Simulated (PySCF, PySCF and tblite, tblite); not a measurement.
# C₅H₆F₂: conformers and averaged spectra, part 3 of 4

PySCF and tblite. Atoms count from 0. The steps go on from the part before.

## (7) Shieldings, conformer 4: B3LYP/pcSseg-1 in dimethylsulfoxide

What the job is given:

```
{"job": {"xc": "B3LYP", "basis": "pcSseg-1", "solvent": "dimethylsulfoxide", "kind": "nmr", "pop": false}, "charge": 0, "multiplicity": 1}
F      1.703430    -1.060280     1.184885
C      1.647784     0.193008     0.629822
C      0.877540     0.157322    -0.689576
C     -0.546948    -0.133213    -0.463502
C     -1.646669    -0.784446    -0.663573
F     -2.333711    -1.700894    -1.319171
C     -1.755180     0.266989     0.383296
H      2.683072     0.513271     0.474427
H      1.153659     0.840843     1.361011
H      1.309394    -0.601937    -1.345377
H      0.980544     1.136987    -1.165116
H     -2.278251     1.193025     0.166853
H     -1.799053    -0.020188     1.428294
```

The log of the run:

```text
coarse grid: 11328 points
cycle   1  E = -393.5628281083  dE =  1.021e+00  |g| = 6.198e-01  |ddm| = 3.256e+00
cycle   2  E = -393.5131281681  dE =  4.970e-02  |g| = 8.446e-01  |ddm| = 9.984e-01
cycle   3  E = -393.6257787591  dE = -1.127e-01  |g| = 9.018e-02  |ddm| = 5.862e-01
cycle   4  E = -393.6271549573  dE = -1.376e-03  |g| = 4.368e-02  |ddm| = 1.099e-01
cycle   5  E = -393.6275457117  dE = -3.908e-04  |g| = 1.333e-02  |ddm| = 4.181e-02
cycle   6  E = -393.6275819840  dE = -3.627e-05  |g| = 3.601e-03  |ddm| = 1.266e-02
cycle   7  E = -393.6275849011  dE = -2.917e-06  |g| = 7.200e-04  |ddm| = 3.181e-03
final grid: 111480 points
cycle   8  E = -393.6901286572  dE = -3.339e-05  |g| = 6.896e-03  |ddm| = 2.441e-02
cycle   9  E = -393.6901191737  dE =  9.483e-06  |g| = 1.024e-02  |ddm| = 1.182e-02
cycle  10  E = -393.6901378308  dE = -1.866e-05  |g| = 1.121e-03  |ddm| = 7.537e-03
cycle  11  E = -393.6901380635  dE = -2.327e-07  |g| = 2.545e-04  |ddm| = 1.049e-03
cycle  12  E = -393.6901380735  dE = -1.004e-08  |g| = 1.388e-04  |ddm| = 2.871e-04
cycle  13  E = -393.6901380779  dE = -4.408e-09  |g| = 1.690e-05  |ddm| = 1.117e-04
cycle  14  E = -393.6901380780  dE = -5.025e-11  |g| = 8.077e-06  |ddm| = 2.242e-05
converged SCF energy = -393.6901380780

GIAO shielding tensors (ppm)
atom      isotropic    diamagn.    paramagn.     s11        s22        s33       span
  0 F      415.099     475.515     -60.416    373.711    412.184    459.401     85.690
  1 C       95.862     240.549    -144.687     57.552     75.810    154.224     96.673
  2 C      152.091     246.512     -94.421    137.933    149.025    169.315     31.381
  3 C       95.504     259.619    -164.115      1.194    136.345    148.972    147.778
  4 C       27.318     257.134    -229.816   -106.501     52.042    136.413    242.914
  5 F      331.382     473.240    -141.858    199.238    293.849    501.058    301.819
  6 C      159.023     249.911     -90.889    127.274    146.363    203.430     76.156
  7 H       26.616      27.127      -0.510     22.300     26.679     30.871      8.571
  8 H       26.526      29.114      -2.588     23.072     26.541     29.966      6.894
  9 H       28.566      28.631      -0.065     24.462     28.134     33.102      8.640
 10 H       29.355      28.599       0.757     24.679     27.574     35.813     11.133
 11 H       29.876      30.008      -0.132     24.935     27.309     37.385     12.450
 12 H       29.691      30.794      -1.103     25.021     27.695     36.358     11.336
```

Wall time 13 s (1 thread of Arm Neoverse V1, shared host); peak memory 0.82 GiB.

Key values: HOMO -6.71 eV, LUMO 0.50 eV; dipole 3.31 D.

## (8) Shieldings, conformer 5: B3LYP/pcSseg-1 in dimethylsulfoxide

What the job is given:

```
{"job": {"xc": "B3LYP", "basis": "pcSseg-1", "solvent": "dimethylsulfoxide", "kind": "nmr", "pop": false}, "charge": 0, "multiplicity": 1}
F     -1.773943     0.672648     1.456964
C     -1.673844    -0.490040     0.737267
C     -0.802077    -0.277683    -0.503097
C      0.597289    -0.005337    -0.131869
C      1.764593    -0.369089     0.293108
F      2.605423    -1.319682     0.662054
C      1.630766     1.098479     0.094414
H     -2.693201    -0.773614     0.455449
H     -1.240972    -1.240962     1.405719
H     -1.198397     0.564333    -1.074048
H     -0.856856    -1.182961    -1.112185
H      1.539355     1.751806     0.954942
H      2.097473     1.572589    -0.762492
```

The log of the run:

```text
coarse grid: 11328 points
cycle   1  E = -393.5600483573  dE =  1.016e+00  |g| = 6.205e-01  |ddm| = 3.259e+00
cycle   2  E = -393.5095893466  dE =  5.046e-02  |g| = 8.468e-01  |ddm| = 9.920e-01
cycle   3  E = -393.6231480643  dE = -1.136e-01  |g| = 9.162e-02  |ddm| = 5.872e-01
cycle   4  E = -393.6245810383  dE = -1.433e-03  |g| = 4.416e-02  |ddm| = 1.124e-01
cycle   5  E = -393.6249797350  dE = -3.987e-04  |g| = 1.356e-02  |ddm| = 4.182e-02
cycle   6  E = -393.6250175756  dE = -3.784e-05  |g| = 3.526e-03  |ddm| = 1.298e-02
cycle   7  E = -393.6250203618  dE = -2.786e-06  |g| = 7.350e-04  |ddm| = 3.134e-03
final grid: 111480 points
cycle   8  E = -393.6887059883  dE = -3.473e-05  |g| = 6.826e-03  |ddm| = 1.977e-02
cycle   9  E = -393.6886963419  dE =  9.646e-06  |g| = 1.020e-02  |ddm| = 1.165e-02
cycle  10  E = -393.6887150213  dE = -1.868e-05  |g| = 1.136e-03  |ddm| = 7.450e-03
cycle  11  E = -393.6887152624  dE = -2.411e-07  |g| = 2.803e-04  |ddm| = 1.077e-03
cycle  12  E = -393.6887152757  dE = -1.330e-08  |g| = 1.390e-04  |ddm| = 2.989e-04
cycle  13  E = -393.6887152801  dE = -4.335e-09  |g| = 1.652e-05  |ddm| = 1.088e-04
cycle  14  E = -393.6887152801  dE = -4.684e-11  |g| = 8.576e-06  |ddm| = 2.141e-05
converged SCF energy = -393.6887152801

GIAO shielding tensors (ppm)
atom      isotropic    diamagn.    paramagn.     s11        s22        s33       span
  0 F      414.916     476.130     -61.214    376.774    408.921    459.053     82.279
  1 C       89.976     239.769    -149.792     54.975     75.260    139.694     84.720
  2 C      151.482     247.240     -95.758    137.266    151.145    166.035     28.768
  3 C       92.526     259.348    -166.822     -9.810    134.056    153.331    163.141
  4 C       26.679     255.703    -229.024   -103.810     51.204    132.642    236.453
  5 F      326.736     473.933    -147.197    188.050    292.987    499.171    311.121
  6 C      155.906     250.703     -94.796    122.946    146.740    198.032     75.086
  7 H       26.604      27.001      -0.397     22.303     26.935     30.574      8.271
  8 H       26.813      28.775      -1.962     22.989     27.141     30.309      7.320
  9 H       28.749      29.235      -0.486     25.229     27.673     33.345      8.116
 10 H       29.082      28.966       0.116     24.270     28.276     34.700     10.430
 11 H       29.778      30.695      -0.917     24.937     28.104     36.293     11.356
 12 H       29.716      29.995      -0.279     24.863     27.423     36.862     11.999
```

Wall time 13 s (1 thread of Arm Neoverse V1, shared host); peak memory 0.82 GiB.

In short: HOMO -6.68 eV, LUMO 0.37 eV; dipole 2.61 D.

## (9) Couplings, conformer 1: B3LYP/pcJ-1+6-31G*

What the job is given:

```
{"job": {"xc": "B3LYP", "basis": {"default": "6-31G*", "H": "pcJ-1", "F": "pcJ-1"}, "nuclei": ["H", "F", "P", "Si", "B"], "kind": "j"}, "charge": 0, "multiplicity": 1}
F     -2.976034     0.343193    -0.211641
C     -1.628708     0.533045    -0.385180
C     -0.858542    -0.646454     0.208186
C      0.589929    -0.422899     0.105946
C      1.800278    -0.770978    -0.191696
F      2.656359    -1.665151    -0.648875
C      1.694996     0.599736     0.376219
H     -1.369711     1.469668     0.119135
H     -1.455443     0.624877    -1.462174
H     -1.135551    -1.567941    -0.308932
H     -1.139791    -0.745110     1.261815
H      2.017587     0.787835     1.394640
H      1.800242     1.460667    -0.275171
```

The log of the run:

```text
coarse grid: 11328 points
cycle   1  E = -393.6797809617  dE =  1.020e+00  |g| = 6.272e-01  |ddm| = 3.219e+00
cycle   2  E = -393.6285002129  dE =  5.128e-02  |g| = 8.696e-01  |ddm| = 1.063e+00
cycle   3  E = -393.7451659316  dE = -1.167e-01  |g| = 9.442e-02  |ddm| = 6.246e-01
cycle   4  E = -393.7466153574  dE = -1.449e-03  |g| = 5.264e-02  |ddm| = 1.354e-01
cycle   5  E = -393.7471972528  dE = -5.819e-04  |g| = 1.786e-02  |ddm| = 5.504e-02
cycle   6  E = -393.7472663199  dE = -6.907e-05  |g| = 3.730e-03  |ddm| = 1.839e-02
cycle   7  E = -393.7472694223  dE = -3.102e-06  |g| = 8.719e-04  |ddm| = 3.615e-03
final grid: 111480 points
cycle   8  E = -393.7269310697  dE = -9.456e-05  |g| = 7.936e-03  |ddm| = 2.256e-02
cycle   9  E = -393.7269158282  dE =  1.524e-05  |g| = 1.230e-02  |ddm| = 1.458e-02
cycle  10  E = -393.7269430280  dE = -2.720e-05  |g| = 1.639e-03  |ddm| = 9.593e-03
cycle  11  E = -393.7269435558  dE = -5.277e-07  |g| = 5.019e-04  |ddm| = 1.713e-03
cycle  12  E = -393.7269436047  dE = -4.894e-08  |g| = 2.127e-04  |ddm| = 5.591e-04
cycle  13  E = -393.7269436149  dE = -1.020e-08  |g| = 2.384e-05  |ddm| = 1.841e-04
cycle  14  E = -393.7269436150  dE = -1.005e-10  |g| = 1.145e-05  |ddm| = 3.448e-05
converged SCF energy = -393.7269436150

Indirect spin-spin couplings (Hz)
  i      j    bonds     total        FC       PSO       DSO        SD
  0 F    5 F    5     -1.162     0.089     1.038    -0.696    -1.592
  0 F    7 H    2     51.804    46.478    10.027    -1.266    -3.434
  0 F    8 H    2     52.934    47.439    10.204    -1.280    -3.428
  0 F    9 H    3      5.205     3.981     1.821    -0.253    -0.344
  0 F   10 H    3      8.429     7.271     1.729    -0.102    -0.469
  0 F   11 H    5     -0.175    -0.109     0.692    -0.753    -0.005
  0 F   12 H    5      0.238     0.386     0.412    -0.653     0.093
  5 F    7 H    5     -1.110    -0.341     0.256    -0.853    -0.172
  5 F    9 H    4      6.842     7.618    -0.432    -0.298    -0.046
  5 F   10 H    4      9.239     9.943     0.232    -0.995     0.058
  5 F   11 H    3     -5.124    -6.025     3.006    -1.358    -0.746
  5 F   12 H    3     -5.606    -6.460     2.886    -1.364    -0.667
  7 H    8 H    2     -8.926    -8.302     1.534    -2.158         -
  7 H    9 H    3     12.509    13.456     1.839    -2.786         -
  7 H   10 H    3      4.772     4.830     0.216    -0.274         -
  7 H   12 H    5      0.244    -0.022    -0.696     0.961         -
  8 H    9 H    3      5.512     5.566     0.156    -0.210         -
  8 H   10 H    3     12.468    13.406     1.858    -2.797         -
  8 H   11 H    5     -0.338    -0.028     0.676    -0.986         -
  9 H   10 H    2    -14.777   -14.465     1.722    -2.034         -
  9 H   11 H    4     -0.581    -0.062     1.021    -1.540         -
  9 H   12 H    4     -0.922    -0.426     0.933    -1.428         -
 10 H   11 H    4      2.712     2.783     0.009    -0.080         -
 10 H   12 H    4      1.257     1.670     0.838    -1.251         -
 11 H   12 H    2      8.320     8.935     2.300    -2.914         -
```

Wall time 23 s (1 thread of Arm Neoverse V1, shared host); peak memory 0.81 GiB.

In short: HOMO -6.78 eV, LUMO 0.46 eV; dipole 0.82 D.

## (10) Couplings, conformer 2: B3LYP/pcJ-1+6-31G*

What the job is given:

```
{"job": {"xc": "B3LYP", "basis": {"default": "6-31G*", "H": "pcJ-1", "F": "pcJ-1"}, "nuclei": ["H", "F", "P", "Si", "B"], "kind": "j"}, "charge": 0, "multiplicity": 1}
F      3.065681     0.053413     0.101186
C      1.786975     0.525703    -0.057630
C      0.787979    -0.605417     0.169011
C     -0.592246    -0.132935     0.005109
C     -1.479537     0.774536    -0.247916
F     -1.784376     2.021038    -0.563864
C     -2.059612    -0.559557     0.060729
H      1.717143     0.924075    -1.074613
H      1.650583     1.332094     0.669768
H      0.919491    -1.014542     1.175809
H      0.985332    -1.415841    -0.539888
H     -2.530389    -0.734537     1.022206
H     -2.471410    -1.167543    -0.737636
```

The log of the run:

```text
coarse grid: 11328 points
cycle   1  E = -393.6806113526  dE =  1.018e+00  |g| = 6.267e-01  |ddm| = 3.228e+00
cycle   2  E = -393.6280637893  dE =  5.255e-02  |g| = 8.724e-01  |ddm| = 1.048e+00
cycle   3  E = -393.7454774439  dE = -1.174e-01  |g| = 9.913e-02  |ddm| = 6.305e-01
cycle   4  E = -393.7471371504  dE = -1.660e-03  |g| = 5.406e-02  |ddm| = 1.432e-01
cycle   5  E = -393.7477426354  dE = -6.055e-04  |g| = 1.821e-02  |ddm| = 5.603e-02
cycle   6  E = -393.7478148669  dE = -7.223e-05  |g| = 3.481e-03  |ddm| = 1.881e-02
cycle   7  E = -393.7478176408  dE = -2.774e-06  |g| = 6.466e-04  |ddm| = 3.305e-03
final grid: 111480 points
cycle   8  E = -393.7275513161  dE = -9.445e-05  |g| = 8.214e-03  |ddm| = 1.900e-02
cycle   9  E = -393.7275360163  dE =  1.530e-05  |g| = 1.261e-02  |ddm| = 1.482e-02
cycle  10  E = -393.7275640513  dE = -2.804e-05  |g| = 1.598e-03  |ddm| = 9.612e-03
cycle  11  E = -393.7275645443  dE = -4.929e-07  |g| = 4.825e-04  |ddm| = 1.652e-03
cycle  12  E = -393.7275645873  dE = -4.302e-08  |g| = 2.242e-04  |ddm| = 5.589e-04
cycle  13  E = -393.7275645988  dE = -1.149e-08  |g| = 2.183e-05  |ddm| = 1.910e-04
cycle  14  E = -393.7275645989  dE = -8.311e-11  |g| = 1.087e-05  |ddm| = 2.801e-05
converged SCF energy = -393.7275645989

Indirect spin-spin couplings (Hz)
  i      j    bonds     total        FC       PSO       DSO        SD
  0 F    5 F    5      2.496     0.770     2.042    -0.646     0.330
  0 F    7 H    2     52.280    46.898    10.089    -1.257    -3.448
  0 F    8 H    2     52.295    46.904    10.095    -1.259    -3.445
  0 F    9 H    3      7.108     5.930     1.756    -0.182    -0.396
  0 F   10 H    3      7.110     5.931     1.755    -0.180    -0.396
  0 F   11 H    5     -0.567    -0.450     0.610    -0.781     0.053
  0 F   12 H    5     -0.545    -0.433     0.614    -0.784     0.057
  5 F    7 H    5     -0.537    -0.221    -0.423     0.291    -0.184
  5 F    8 H    5     -0.545    -0.235    -0.405     0.279    -0.184
  5 F    9 H    4      8.567     9.478     0.270    -1.143    -0.038
  5 F   10 H    4      8.639     9.525     0.276    -1.133    -0.029
  5 F   11 H    3     -5.442    -6.319     2.964    -1.365    -0.722
  5 F   12 H    3     -5.454    -6.330     2.958    -1.367    -0.716
  7 H    8 H    2     -9.146    -8.542     1.503    -2.108         -
  7 H    9 H    3     12.449    13.395     1.839    -2.784         -
  7 H   10 H    3      4.987     5.065     0.183    -0.261         -
  7 H   11 H    5     -0.316     0.037     0.754    -1.108         -
  7 H   12 H    5     -0.207     0.001     0.367    -0.575         -
  8 H    9 H    3      4.986     5.065     0.183    -0.261         -
  8 H   10 H    3     12.419    13.364     1.840    -2.785         -
  8 H   11 H    5     -0.199     0.003     0.352    -0.553         -
  8 H   12 H    5     -0.317     0.037     0.756    -1.110         -
  9 H   10 H    2    -19.233   -18.985     1.701    -1.949         -
  9 H   11 H    4      2.357     2.406    -0.039    -0.010         -
  9 H   12 H    4      0.664     1.015     0.699    -1.050         -
 10 H   11 H    4      0.723     1.080     0.712    -1.068         -
 10 H   12 H    4      2.389     2.441    -0.033    -0.019         -
 11 H   12 H    2      8.286     8.918     2.337    -2.969         -
```

Run time: 23 s. Hardware: 1 thread of Arm Neoverse V1, shared host; peak memory 0.81 GiB.

In short: HOMO -6.77 eV, LUMO 0.64 eV; dipole 1.09 D.

## (11) Couplings, conformer 3: B3LYP/pcJ-1+6-31G*

What the job is given:

```
{"job": {"xc": "B3LYP", "basis": {"default": "6-31G*", "H": "pcJ-1", "F": "pcJ-1"}, "nuclei": ["H", "F", "P", "Si", "B"], "kind": "j"}, "charge": 0, "multiplicity": 1}
F     -1.446885     1.165322    -1.570868
C     -1.754595     0.590823    -0.363612
C     -0.841851    -0.604232    -0.102908
C      0.538381    -0.183859     0.185584
C      1.432439     0.697693     0.497730
F      1.761745     1.935363     0.818994
C      1.985255    -0.665765     0.278748
H     -2.803531     0.282230    -0.422994
H     -1.628748     1.366527     0.398092
H     -0.842782    -1.257726    -0.979845
H     -1.235631    -1.174974     0.743321
H      2.538408    -0.884439    -0.628206
H      2.293407    -1.266476     1.128236
```

The log of the run:

```text
coarse grid: 11328 points
cycle   1  E = -393.6760117192  dE =  1.023e+00  |g| = 6.342e-01  |ddm| = 3.227e+00
cycle   2  E = -393.6199902052  dE =  5.602e-02  |g| = 8.908e-01  |ddm| = 1.031e+00
cycle   3  E = -393.7435029762  dE = -1.235e-01  |g| = 1.006e-01  |ddm| = 6.068e-01
cycle   4  E = -393.7451112623  dE = -1.608e-03  |g| = 5.715e-02  |ddm| = 1.437e-01
cycle   5  E = -393.7457887923  dE = -6.775e-04  |g| = 1.805e-02  |ddm| = 5.775e-02
cycle   6  E = -393.7458591036  dE = -7.031e-05  |g| = 3.666e-03  |ddm| = 1.807e-02
cycle   7  E = -393.7458621499  dE = -3.046e-06  |g| = 6.341e-04  |ddm| = 3.360e-03
final grid: 111480 points
cycle   8  E = -393.7259648640  dE = -9.572e-05  |g| = 7.825e-03  |ddm| = 1.974e-02
cycle   9  E = -393.7259520005  dE =  1.286e-05  |g| = 1.176e-02  |ddm| = 1.343e-02
cycle  10  E = -393.7259765318  dE = -2.453e-05  |g| = 1.518e-03  |ddm| = 8.565e-03
cycle  11  E = -393.7259769687  dE = -4.369e-07  |g| = 4.668e-04  |ddm| = 1.607e-03
cycle  12  E = -393.7259770080  dE = -3.929e-08  |g| = 2.259e-04  |ddm| = 5.417e-04
cycle  13  E = -393.7259770196  dE = -1.161e-08  |g| = 1.956e-05  |ddm| = 1.934e-04
cycle  14  E = -393.7259770197  dE = -6.673e-11  |g| = 1.013e-05  |ddm| = 2.560e-05
converged SCF energy = -393.7259770197

Indirect spin-spin couplings (Hz)
  i      j    bonds     total        FC       PSO       DSO        SD
  0 F    5 F    5     -0.410    -0.011     0.283    -0.119    -0.562
  0 F    7 H    2     52.476    47.301     9.932    -1.247    -3.510
  0 F    8 H    2     53.063    47.655     9.994    -1.124    -3.462
  0 F    9 H    3     16.523    15.000     1.934     0.054    -0.465
  0 F   10 H    3     39.179    40.972     0.386    -2.001    -0.178
  5 F    7 H    5     -0.481     0.031     0.533    -0.977    -0.067
  5 F    8 H    5     -0.597    -0.265    -0.717     0.579    -0.194
  5 F    9 H    4      7.449     8.647     0.188    -1.266    -0.120
  5 F   10 H    4      9.041     9.709     0.324    -1.025     0.033
  5 F   11 H    3     -5.296    -6.174     2.941    -1.345    -0.718
  5 F   12 H    3     -5.426    -6.275     2.908    -1.346    -0.714
  7 H    8 H    2     -9.340    -8.679     1.581    -2.242         -
  7 H    9 H    3      2.764     2.937     0.390    -0.564         -
  7 H   10 H    3      3.455     3.433     0.064    -0.042         -
  7 H   11 H    5     -0.566    -0.226     0.777    -1.117         -
  7 H   12 H    5     -0.492    -0.168     0.735    -1.060         -
  8 H    9 H    3     11.915    12.850     1.833    -2.769         -
  8 H   10 H    3      0.520     0.703     0.455    -0.638         -
  8 H   11 H    5     -0.384    -0.039     0.718    -1.063         -
  8 H   12 H    5     -0.303    -0.022     0.546    -0.827         -
  9 H   10 H    2    -19.888   -19.591     1.801    -2.099         -
  9 H   11 H    4      1.877     1.910    -0.087     0.053         -
  9 H   12 H    4      0.243     0.535     0.547    -0.838         -
 10 H   11 H    4      1.429     1.842     0.860    -1.274         -
 10 H   12 H    4      2.645     2.738     0.067    -0.159         -
 11 H   12 H    2      8.620     9.248     2.327    -2.955         -
```

Wall time 23 s (1 thread of Arm Neoverse V1, shared host); peak memory 0.81 GiB.

This run: HOMO -6.62 eV, LUMO 0.72 eV; dipole 2.63 D.

(Continued in part 4 of 4.)
